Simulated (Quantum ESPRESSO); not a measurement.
Runs of Quantum ESPRESSO 7.5 on WAu. It takes space group F-43m (No. 216, cubic). The conventional cell has a = 5.496 Å, b = 5.496 Å, c = 5.496 Å, α = 90.00°, β = 90.00°, γ = 90.00°. W (site symmetry -43m) has 4 Au at 2.38 Å as nearest neighbours. Au (site symmetry -43m) is surrounded by 4 W at 2.38 Å. The cell was built by a generator and needn't be a form met in nature.

```tsv
task	level	potentials or basis	cutoff (eV)	smearing	diago david ndim	other keys	gap on the mesh (eV)	pressure (GPa)
single point	PBE	SSSP 1.3 efficiency PBE	816	fermi-dirac 0.05 eV	-	-	none	32.9
single point	vdW-DF3-opt1	SPMS 1.0 PBE	925	fermi-dirac 0.2 eV	-	-	none	29.0
band structure	PBE+D3	PseudoDojo 0.4.1 SR PBEsol standard	1034	cold 0.136 eV	4	smearing = cold; width = 0.136; diago_david_ndim = 4	none	25.9
single point	PBEsol	PseudoDojo 0.4 SR PBEsol stringent	1034	fermi-dirac 0.2 eV	-	-	none	(a)
```

Alike in all rows: no spin polarisation; cell as given; k mesh 8 × 8 × 8.

Task: Estimate the missing entries.

Result: (a) 26.3.

Caveats: the pressure on the cell as given is tens of GPa (some runs); the potentials were made for another functional, which shifts forces and pressure (some runs); so large a pressure means that the cell lies far from this level's equilibrium, or that cutoff or potentials fall short (some runs); spin-orbit coupling is left out, which moves the levels of the heavy elements (some runs); pairwise dispersion overbinds metals, which lowers pressure and volume (some runs).

A k mesh can miss the band edges, and the runs leave out spin-orbit coupling on Au, W.

A gap of «none» marks a metal or a gap under the smearing width.

Wall time of the runs with 2 atoms in the input: PBE single point, 17 s; PBEsol single point, 20 s; PBE+D3 band structure, 35 s; vdW-DF3-opt1 single point, 69 s. They ran on one thread of AMD EPYC 9R45 (Zen 5). Launch command of the longest: `OMP_NUM_THREADS=1 pw.x -in pw.in > pw.out`. Each time covers all that its run computed. The hosts were shared, so the times are rough.
